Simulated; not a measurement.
CH3BClNO, SMILES C=NB(O)Cl: a rigid torsion scan, run with the program's Python interface.

`ch3bclno.py`:
```python
# -*- coding: utf-8 -*-
import dft as az
from ase import Atoms

atoms = Atoms(['C', 'N', 'B', 'O', 'Cl', 'H', 'H', 'H'], positions=[
    [-0.2878, 0.0772, 1.4655],
    [-0.0108, 0.8695, 0.4623],
    [0.0743, 0.3605, -0.9701],
    [-0.0894, -1.0324, -1.2752],
    [0.5809, 1.5132, -2.3247],
    [-0.5534, -0.9195, 1.3228],
    [-0.3744, 0.5509, 2.4524],
    [0.7526, -1.4765, -1.1888],
])

first = (
    az.Crystal.molecule_from_ase(atoms).calculation()
    .basis(gaussian='6-31G*')
    .functional('b3lyp')
    .relax(force_tolerance=0.02, max_steps=80)
)
atoms.positions = first.run(threads=1).report['positions_ang']

start = atoms.get_dihedral(1, 2, 3, 7)
energies = {}
for turn in range(0, 360, 30):
    turned = atoms.copy()
    turned.set_dihedral(1, 2, 3, 7, start + turn, indices=[3, 7])
    calculation = (
        az.Crystal.molecule_from_ase(turned).calculation()
        .basis(gaussian='6-31G*')
        .functional('b3lyp')
    )
    energies[round((start + turn) % 360)] = calculation.run(threads=1).report['free_energy_ev']
floor = min(energies.values())
print('dihedral N1-B2-O3-H7 (deg)   E - E(min) (eV)')
for angle, e in sorted(energies.items()):
    print(f'{angle:8d} {(e - floor):14.3f}  ' + '#' * int(30 * (e - floor) / max(max(energies.values()) - floor, 1e-9)))
```

Where along the turn do the lowest and the highest point lie, and how far apart are they?

The lowest point is at 187° and the highest at 97°, 0.435 eV (42.0 kJ/mol) above it, with the rest of the molecule held.

What the script printed:

```console
$ python ch3bclno.py
dihedral N1-B2-O3-H7 (deg)   E - E(min) (eV)
       7          0.081  #####
      37          0.188  ############
      67          0.369  #########################
      97          0.435  ##############################
     127          0.302  ####################
     157          0.094  ######
     187          0.000
     217          0.092  ######
     247          0.286  ###################
     277          0.398  ###########################
     307          0.316  #####################
     337          0.146  ##########
```

The scan is rigid and the energies are electronic, in a modest basis. With rigid groups the curve can differ much from the relaxed path, the start wasn't checked as a minimum of this torsion, and equivalent turns needn't return to the same energy. b3lyp holds the VWN-RPA fit, as in Gaussian; the form of ORCA and Turbomole is b3lyp5. Run time: 110 s on 1 thread of Arm Neoverse V1, with other jobs on the host, peak memory 0.24 GiB.
